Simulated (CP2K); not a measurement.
# H2Te (hydrogen telluride) at PBE/DZVP-MOLOPT-SR-GTH (core potential)

Aim: the vertical singlet–triplet gap of H2Te (hydrogen telluride) at PBE/DZVP-MOLOPT-SR-GTH (core potential), from 2 runs. 

The calculation is run with CP2K 2026.2.

### Step 1. The structure to begin with

H2Te: 3 atoms, total charge 0, spin state singlet. SMILES: `[TeH2]`. Geometry: relaxed at PBE0-D4/def2-TZVP.

Bond lengths: Te1–H2 1.656 Å, Te1–H3 1.656 Å. Angles: H2–Te1–H3 90.4°.

### Step 2. The energy at PBE/DZVP-MOLOPT-SR-GTH (core potential)

The input, calc.inp:

```
&GLOBAL
 PROJECT_NAME calc
 RUN_TYPE ENERGY
 PRINT_LEVEL MEDIUM
&END GLOBAL

&FORCE_EVAL
 METHOD Quickstep
 &DFT
  BASIS_SET_FILE_NAME BASIS_MOLOPT
  POTENTIAL_FILE_NAME GTH_POTENTIALS
  CHARGE 0
  MULTIPLICITY 1
  &QS
   METHOD GPW
   EPS_DEFAULT 1.0E-10
  &END QS
  &MGRID
   CUTOFF 400
   REL_CUTOFF 50
   NGRIDS 4
  &END MGRID
  &POISSON
   PERIODIC NONE
   POISSON_SOLVER MULTIPOLE
  &END POISSON
  &SCF
   SCF_GUESS ATOMIC
   EPS_SCF 1.0E-06
   MAX_SCF 100
   ADDED_MOS 10
   &DIAGONALIZATION
    ALGORITHM STANDARD
   &END DIAGONALIZATION
   &MIXING
    METHOD DIRECT_P_MIXING
    ALPHA 0.4
   &END MIXING
  &END SCF
  &XC
   &XC_FUNCTIONAL PBE
   &END XC_FUNCTIONAL
  &END XC
  &PRINT
   &MOMENTS
    PERIODIC F
    REFERENCE COM
    MAX_MOMENT 1
   &END MOMENTS
   &MO ON
    ENERGIES T
    OCCUPATION_NUMBERS T
    NDIGITS 6
    &EACH
     QS_SCF 0
    &END EACH
    ADD_LAST NUMERIC
   &END MO
   &HIRSHFELD OFF
   &END HIRSHFELD
  &END PRINT
 &END DFT
 &SUBSYS
  &CELL
   ABC [angstrom] 8.4 8.9 7.8
   PERIODIC NONE
  &END CELL
  &COORD
   Te     0.579000    -0.464000     0.259000
   H      0.251700     1.159200     0.266100
   H     -0.841600    -0.760100    -0.538300
  &END COORD
  &TOPOLOGY
   &CENTER_COORDINATES
   &END CENTER_COORDINATES
  &END TOPOLOGY
  &KIND Te
   BASIS_SET DZVP-MOLOPT-SR-GTH-q6
   POTENTIAL GTH-PBE-q6
  &END KIND
  &KIND H
   BASIS_SET DZVP-MOLOPT-SR-GTH-q1
   POTENTIAL GTH-PBE-q1
  &END KIND
 &END SUBSYS
&END FORCE_EVAL
```

Launch:

```sh
$ OMP_NUM_THREADS=1 cp2k.psmp calc.inp > calc.out
```

The log of the run, cut to the lines that bear on the results:

```text
CP2K| version string:                                       CP2K version 2026.2
[...]
 GLOBAL| Method name                                                        CP2K
[...]
 GLOBAL| Run type                                                         ENERGY
[...]
 DFT| Spin restricted Kohn-Sham (RKS) calculation                            RKS
 DFT| Multiplicity                                                             1
[...]
 DFT| Charge                                                                   0
[...]
 FUNCTIONAL| PBE:
 QS| Method:                                                                 GPW
[...]
 QS| Density cutoff [a.u.]:                                                200.0
[...]
 QS| Relative density cutoff [a.u.]:                                        25.0
[...]
                             - Atoms:                                          3
[...]
                             - Spherical basis functions:                     23
[...]
 Number of electrons:                                                          8
[...]
     1 P_Mix/Diag. 0.40E+00    0.6     0.59019207        -9.0245899660 -9.02E+00
[...]
    11 DIIS/Diag.  0.12E-05    0.6     0.00000074        -9.2894309582 -1.26E-11
  *** SCF run converged in    11 steps ***
[...]
  Overlap energy of the core charge distribution:               0.00000105502026
  Self energy of the core charge distribution:                -20.48253488097289
  Core Hamiltonian energy:                                      4.54443288780002
  Hartree energy:                                               9.10243513143351
  Exchange-correlation energy:                                 -2.45376515145772
  Total energy:                                                -9.28943095817683
[...]
                     Mulliken Population Analysis
 #  Atom  Element  Kind  Atomic population                           Net charge
       1     Te       1          6.142176                             -0.142176
       2     H        2          0.929615                              0.070385
       3     H        2          0.928209                              0.071791
 # Total charge                              8.000000                 -0.000000
[...]
  Dipole moment [Debye]
    X= -0.4358070E+00 Y=  0.3148521E+00 Z= -0.2001974E+00  Total=      0.5737060
 ENERGY| Total FORCE_EVAL ( QS ) energy [hartree]             -9.289430958176830
[...]
```

Run time: 7.2 s. Hardware: 1 thread of Arm Neoverse V2, shared host; peak memory 0.52 GiB.

### Step 3. The triplet at the same level

The input, mol.inp:

```
&GLOBAL
  PROJECT_NAME mol
  RUN_TYPE ENERGY
  PRINT_LEVEL MEDIUM
&END GLOBAL

&FORCE_EVAL
  METHOD QUICKSTEP
  &DFT
    BASIS_SET_FILE_NAME BASIS_MOLOPT
    POTENTIAL_FILE_NAME GTH_POTENTIALS
    CHARGE 0
    MULTIPLICITY 3
    SPIN_POLARIZED T
    &QS
      METHOD GPW
      EPS_DEFAULT 1.0E-10
    &END QS
    &MGRID
      CUTOFF 400
      REL_CUTOFF 50
      NGRIDS 4
    &END MGRID
    &POISSON
      PERIODIC NONE
      POISSON_SOLVER MULTIPOLE
    &END POISSON
    &SCF
      SCF_GUESS ATOMIC
      EPS_SCF 1.0E-06
      MAX_SCF 30
      &OT ON
        MINIMIZER DIIS
        PRECONDITIONER FULL_ALL
      &END OT
      &OUTER_SCF
        EPS_SCF 1.0E-06
        MAX_SCF 8
      &END OUTER_SCF
    &END SCF
    &XC
      &XC_FUNCTIONAL PBE
      &END XC_FUNCTIONAL
    &END XC
    &PRINT
      &MOMENTS
        PERIODIC F
        REFERENCE COM
        MAX_MOMENT 1
      &END MOMENTS
      &MO_CUBES
        NLUMO 5
        NHOMO -1
        WRITE_CUBE F
      &END MO_CUBES
      &HIRSHFELD OFF
      &END HIRSHFELD
    &END PRINT
  &END DFT
  &SUBSYS
    &CELL
      ABC [angstrom] 8.4 8.9 7.8
      PERIODIC NONE
    &END CELL
    &COORD
      UNIT bohr
      Te     1.0941514    -0.8768329     0.4894391
      H      0.4756441     2.1905705     0.5028561
      H     -1.5903935    -1.4363808    -1.0172396
    &END COORD
    &TOPOLOGY
      &CENTER_COORDINATES
      &END CENTER_COORDINATES
    &END TOPOLOGY
    &KIND Te
      BASIS_SET DZVP-MOLOPT-SR-GTH-q6
      POTENTIAL GTH-PBE-q6
    &END KIND
    &KIND H
      BASIS_SET DZVP-MOLOPT-SR-GTH-q1
      POTENTIAL GTH-PBE-q1
    &END KIND
  &END SUBSYS
&END FORCE_EVAL
```

Launch:

```sh
$ OMP_NUM_THREADS=1 cp2k.psmp -i mol.inp > mol.out 2>&1
```

The log of the run, cut to the lines that bear on the results:

```text
CP2K| version string:                                       CP2K version 2026.2
[...]
 GLOBAL| Method name                                                        CP2K
[...]
 GLOBAL| Run type                                                         ENERGY
[...]
 DFT| Spin unrestricted (spin-polarized) Kohn-Sham calculation               UKS
 DFT| Multiplicity                                                             3
[...]
 DFT| Charge                                                                   0
[...]
 FUNCTIONAL| PBE:
 QS| Method:                                                                 GPW
[...]
 QS| Density cutoff [a.u.]:                                                200.0
[...]
 QS| Relative density cutoff [a.u.]:                                        25.0
[...]
                             - Atoms:                                          3
[...]
                             - Spherical basis functions:                     23
[...]
 Number of electrons:                                                          5
[...]
     1 OT DIIS     0.15E+00    0.9     0.09917404        -8.8444978185 -8.84E+00
[...]
    20 OT DIIS     0.15E+00    1.0     0.00000062        -9.1229261390 -6.33E-11
  *** SCF run converged in    20 steps ***
[...]
  Overlap energy of the core charge distribution:               0.00000105502066
  Self energy of the core charge distribution:                -20.48253488097289
  Core Hamiltonian energy:                                      4.80685632584159
  Hartree energy:                                               9.06798669073148
  Exchange-correlation energy:                                 -2.51523532964718
  Total energy:                                                -9.12292613902635
[...]
                     Mulliken Population Analysis
 #  Atom  Element  Kind  Atomic population (alpha,beta) Net charge  Spin moment
       1     Te       1         3.773492     2.222333     0.004175     1.551160
       2     H        2         0.613170     0.388972    -0.002142     0.224198
       3     H        2         0.613338     0.388695    -0.002033     0.224642
 # Total charge and spin        5.000000     3.000000     0.000000     2.000000
[...]
  Dipole moment [Debye]
    X= -0.4874625E+00 Y=  0.3598509E+00 Z= -0.2242901E+00  Total=      0.6460792
[...]
 HOMO - LUMO gap [eV] :    2.297735
 ENERGY| Total FORCE_EVAL ( QS ) energy [hartree]             -9.122926139026347
[...]
```

Wall time 22 s (1 thread of Arm Neoverse V2, shared host); peak memory 0.65 GiB.

### Step 4. What came out

At PBE/DZVP-MOLOPT-SR-GTH (core potential):

```
                                        quantity        value
                           singlet: total energy  -9.28943 Eh
                          singlet: dipole moment       0.57 D
                            singlet: HOMO energy     -5.26 eV
                            singlet: LUMO energy     -0.58 eV
                          singlet: HOMO–LUMO gap      4.67 eV
                           triplet: total energy  -9.12293 Eh
                          triplet: dipole moment       0.65 D
     triplet: HOMO energy (highest over α and β)     -0.71 eV
                                   triplet: ⟨S²⟩        2.003
vertical energy of the triplet above the singlet     4.531 eV
```

**Reading.** At this shape the triplet lies 4.53 eV (104 kcal/mol) above the singlet.
